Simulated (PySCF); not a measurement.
# C8H10: runs on many settings, part 2 of 2

PySCF 2.14.0. Atoms count from 0. The steps go on from the part before.

### Step 5. NMR shieldings: PBE0/pcSseg-1 in dichloromethane

What the job is given:

```
{"job": {"kind": "nmr", "xc": "PBE0", "basis": "pcSseg-1", "solvent": "dichloromethane", "pop": false}, "charge": 0, "multiplicity": 1}
C      0.903524     1.895388    -0.250255
C      1.029160     0.578863    -0.079691
C      2.227531    -0.220830    -0.334226
C      1.949431    -1.499375    -0.032915
C      0.571105    -1.590243     0.426209
C      0.008603    -0.366907     0.406839
C     -1.390933     0.006287     0.759534
C     -2.255489     0.168308    -0.494024
H     -0.013812     2.416980    -0.032801
H      1.722033     2.495016    -0.613890
H      3.152173     0.188673    -0.695323
H      2.610211    -2.344687    -0.107008
H      0.101678    -2.507995     0.734106
H     -1.820926    -0.772713     1.392707
H     -1.395240     0.941913     1.323897
H     -3.271140     0.444822    -0.219437
H     -2.288370    -0.765642    -1.050250
H     -1.848297     0.938459    -1.145130
```

With the program's defaults for keys left out, this is: GIAO PBE0/pcSseg-1 NMR shielding, non-relativistic, IEF-PCM dichloromethane.

The log of the run:

```text
coarse grid: 14888 points
cycle   1  E = -310.3078590986  dE =  1.196e+00  |g| = 4.073e-01  |ddm| = 4.022e+00
cycle   2  E = -310.3092623983  dE = -1.403e-03  |g| = 4.154e-01  |ddm| = 8.941e-01
cycle   3  E = -310.3545738559  dE = -4.531e-02  |g| = 7.557e-02  |ddm| = 4.459e-01
cycle   4  E = -310.3557454034  dE = -1.172e-03  |g| = 3.426e-02  |ddm| = 8.007e-02
cycle   5  E = -310.3560391448  dE = -2.937e-04  |g| = 6.144e-03  |ddm| = 3.065e-02
cycle   6  E = -310.3560474922  dE = -8.347e-06  |g| = 2.292e-03  |ddm| = 6.953e-03
final grid: 143384 points
cycle   7  E = -310.4047505806  dE = -3.830e-05  |g| = 8.761e-03  |ddm| = 4.504e-02
cycle   8  E = -310.4047420575  dE =  8.523e-06  |g| = 1.051e-02  |ddm| = 1.805e-02
cycle   9  E = -310.4047703950  dE = -2.834e-05  |g| = 1.912e-03  |ddm| = 1.028e-02
cycle  10  E = -310.4047713142  dE = -9.192e-07  |g| = 1.946e-04  |ddm| = 1.627e-03
cycle  11  E = -310.4047713215  dE = -7.311e-09  |g| = 9.208e-05  |ddm| = 2.219e-04
cycle  12  E = -310.4047713235  dE = -1.988e-09  |g| = 2.722e-05  |ddm| = 8.779e-05
cycle  13  E = -310.4047713237  dE = -1.733e-10  |g| = 1.075e-05  |ddm| = 3.030e-05
converged SCF energy = -310.4047713237

GIAO shielding tensors (ppm)
atom      isotropic    diamagn.    paramagn.     s11        s22        s33       span
  0 C       53.183     254.334    -201.151    -44.180     34.818    168.912    213.093
  1 C       29.580     258.878    -229.298    -72.811     22.920    138.632    211.443
  2 C       57.614     250.139    -192.526    -41.822     71.489    143.173    184.995
  3 C       47.059     254.660    -207.601    -57.775     49.757    149.195    206.970
  4 C       51.491     251.038    -199.548    -42.129     61.958    134.643    176.773
  5 C       38.394     259.757    -221.364    -69.069     38.382    145.868    214.937
  6 C      162.356     244.702     -82.346    148.082    165.606    173.379     25.298
  7 C      164.747     247.619     -82.871    152.808    154.633    186.801     33.993
  8 H       25.100      32.122      -7.022     22.555     23.339     29.406      6.852
  9 H       25.184      28.981      -3.797     23.396     23.769     28.387      4.991
 10 H       25.353      31.705      -6.352     24.132     25.068     26.857      2.725
 11 H       24.992      31.018      -6.026     24.038     24.214     26.723      2.685
 12 H       25.199      33.601      -8.402     23.300     23.833     28.465      5.166
 13 H       29.119      30.344      -1.225     24.460     28.338     34.559     10.099
 14 H       28.973      30.890      -1.917     25.205     27.724     33.989      8.783
 15 H       30.328      28.380       1.949     26.404     26.803     37.778     11.373
 16 H       30.718      30.303       0.415     26.785     29.473     35.895      9.110
 17 H       30.518      31.145      -0.627     25.907     30.577     35.070      9.163
```

Run time: 25 s. Hardware: 1 thread of Arm Neoverse V1, shared host; peak memory 0.96 GiB.

Key values: δ C1 158.1, C5 149.3, C3 140.7, C4 136.2, H11 6.70, H8 6.59 ppm.

### Step 6. Excited states and response: PBE0/3-21G

Settings changed since step 5:

```diff
@@ -1,2 +1,2 @@
-{"job": {"kind": "nmr", "xc": "PBE0", "basis": "pcSseg-1", "solvent": "dichloromethane", "pop": false}, "charge": 0, "multiplicity": 1}
+{"job": {"kind": "uv", "xc": "PBE0", "basis": "3-21G", "nstates": 25, "ntriplets": 2, "tda": false, "scf": {"guess": "vsap"}}, "charge": 0, "multiplicity": 1}
 C      0.903524     1.895388    -0.250255
```

With the program's defaults for keys left out, this is: TDDFT PBE0/3-21G, vertical, gas phase, core orbitals frozen in the response.

The log of the run:

```text
final grid: 143384 points
cycle   1  E = -306.4921498440  dE =  7.495e-01  |g| = 2.736e+00  |ddm| = 7.713e+00
cycle   2  E = -302.2888649268  dE =  4.203e+00  |g| = 4.937e+00  |ddm| = 1.384e+01
cycle   3  E = -308.5901802916  dE = -6.301e+00  |g| = 7.445e-01  |ddm| = 1.125e+01
cycle   4  E = -308.6614969099  dE = -7.132e-02  |g| = 5.330e-01  |ddm| = 1.278e+00
cycle   5  E = -308.7351971907  dE = -7.370e-02  |g| = 1.011e-01  |ddm| = 6.230e-01
cycle   6  E = -308.7371467999  dE = -1.950e-03  |g| = 5.277e-02  |ddm| = 1.742e-01
cycle   7  E = -308.7379573549  dE = -8.106e-04  |g| = 1.479e-02  |ddm| = 7.604e-02
cycle   8  E = -308.7380142803  dE = -5.693e-05  |g| = 3.295e-03  |ddm| = 1.731e-02
cycle   9  E = -308.7380169553  dE = -2.675e-06  |g| = 1.696e-03  |ddm| = 5.916e-03
cycle  10  E = -308.7380177250  dE = -7.697e-07  |g| = 2.851e-04  |ddm| = 2.263e-03
cycle  11  E = -308.7380177562  dE = -3.123e-08  |g| = 1.227e-04  |ddm| = 5.985e-04
cycle  12  E = -308.7380177603  dE = -4.125e-09  |g| = 3.967e-05  |ddm| = 1.889e-04
cycle  13  E = -308.7380177607  dE = -4.001e-10  |g| = 1.173e-05  |ddm| = 6.321e-05
converged SCF energy = -308.7380177607

Static polarisability (au): isotropic 73.450, principal 35.785 82.124 102.440

Singlet excitations
state   eV       nm        f      main configurations
  1   3.2971    376.0   0.02042   H->L 0.99
  2   5.6982    217.6   0.30263   H-1->L 0.89
  3   6.1231    202.5   0.01149   H-2->L 0.90
  4   6.6760    185.7   0.00244   H-3->L 0.93
  5   7.2092    172.0   0.01384   H-4->L 0.61, H-5->L 0.25
  6   7.3993    167.6   0.04482   H-5->L 0.62, H-4->L 0.22
  7   7.5923    163.3   0.00442   H-6->L 0.81, H-7->L 0.11
  8   7.9166    156.6   0.05479   H-8->L 0.55, H-7->L 0.25, H->L+1 0.08
  9   7.9811    155.3   0.22618   H->L+1 0.38, H->L+2 0.28, H-8->L 0.20
 10   8.1318    152.5   0.04403   H->L+2 0.45, H-7->L 0.29, H-8->L 0.14
 11   8.5618    144.8   0.15173   H->L+3 0.18, H->L+2 0.18, H->L+1 0.16
 12   8.6269    143.7   0.17063   H->L+3 0.69, H->L+1 0.08
 13   8.7751    141.3   0.01123   H->L+4 0.87
 14   8.9627    138.3   0.00804   H-9->L 0.57, H-10->L 0.24
 15   9.1827    135.0   0.08805   H-1->L+1 0.84
 16   9.2210    134.5   0.00507   H->L+5 0.69, H-10->L 0.17
 17   9.2522    134.0   0.03067   H-10->L 0.40, H->L+5 0.20, H-9->L 0.15
 18   9.4948    130.6   0.01103   H->L+6 0.72, H-1->L+2 0.15
 19   9.5679    129.6   0.01874   H-1->L+2 0.39, H-1->L+3 0.26, H->L+6 0.20
 20   9.9468    124.6   0.00064   H-11->L 0.86
 21  10.0934    122.8   0.00309   H->L+7 0.28, H->L+8 0.27, H-1->L+3 0.22
 22  10.1295    122.4   0.01173   H->L+8 0.60, H->L+7 0.20
 23  10.1710    121.9   0.00106   H->L+7 0.35, H-1->L+3 0.24, H-1->L+2 0.10
 24  10.2838    120.6   0.00311   H-1->L+4 0.60, H-1->L+5 0.16
 25  10.4035    119.2   0.00364   H->L+9 0.50, H-2->L+1 0.22, H->L+10 0.08

Triplet excitations (Tamm-Dancoff, eV): 2.1637 3.1373
```

Wall time 21 s (1 thread of Arm Neoverse V1, shared host); peak memory 0.57 GiB.

In short: HOMO -5.89 eV, LUMO -1.53 eV; lowest singlet 3.30 eV.

### Step 7. Comparing the runs: electronic excitations

Excitations and ground-state properties, with basis size and wall time:

```tsv
run	lowest singlet (eV)	brightest (eV)	f	gap (eV)	α (Å³)	μ (D)	functions	time
LDA/STO-3G	3.56	6.49	0.108	2.75	6.76	0.86	50	5.7 s
PBE0/3-21G	3.30	5.70	0.303	4.37	10.88	0.79	92	21 s
```

### Step 8. Comparing the runs: NMR shifts

Shifts (ppm) of some atoms, chosen among heavy atoms and hydrogens apart, with basis size and wall time:

```tsv
run	C5	C3	C4	C0	C2	H8	H9	functions	time
OLYP/pcSseg-1 in cyclohexane	140.9	133.2	130.0	123.1	122.9	6.19	6.08	186	26 s
PBE0/pcSseg-1 in dichloromethane	149.3	140.7	136.2	134.5	130.1	6.59	6.51	186	25 s
```

### Step 9. Outcome

What follows sums up all 2 parts.

| quantity | value |
| --- | --- |
| lowest singlet (LDA/STO-3G) | 3.56 eV (348 nm), f = 0.022 |
| brightest single state of those computed | state 4, 6.49 eV, f = 0.108 |
| lowest triplet | 2.39 eV |
| 13C shifts against TMS (OLYP/pcSseg-1, cyclohexane) | 152.8, 140.9, 133.2, 130.0, 123.1, 122.9, 27.5, 23.0 ppm |
| 1H shifts against TMS (OLYP/pcSseg-1, cyclohexane, means over atoms taken as alike) | 6.46, 6.26, 6.19, 6.08, 6.04, 2.65, 1.17 ppm |
| range of the lowest singlet | 3.30 to 3.56 eV |
| range of the shift of C0 | 123.1 to 134.5 ppm |
| property runs in this session | 5, of which 0 failed and 2 gave unsound results |

**Reading.** Single values in the summary come from the first run of each kind that ended normally (LDA/STO-3G; OLYP/pcSseg-1), which need not be the best level. A minimal basis gives no usable values, so read them as a test of settings alone. The first singlet state (HOMO→LUMO 0.94) lies at 3.56 eV and is weak; of the 6 states computed, the strongest absorption comes from state 4 at 6.49 eV. The lowest triplet lies 1.18 eV below the lowest singlet. States above −ε(HOMO) lie where TDDFT describes them poorly and they hang on the basis; the brightest is among them. The lowest singlet runs from 3.30 eV (PBE0/3-21G) to 3.56 eV (LDA/STO-3G), while the orbital gap spans 2.75 to 4.37 eV. A minimal basis can't describe excited states, so its value is no measure of the functional. The lowest state need not be the same one in every run. The runs solved for a few states only, so the brightest column depends on that window. In ppm, C0 moves most: its shift spreads over 11.5 ppm, from 123.1 (OLYP/pcSseg-1 in cyclohexane) to 134.5 (PBE0/pcSseg-1 in dichloromethane). Part of that comes from the computed reference.
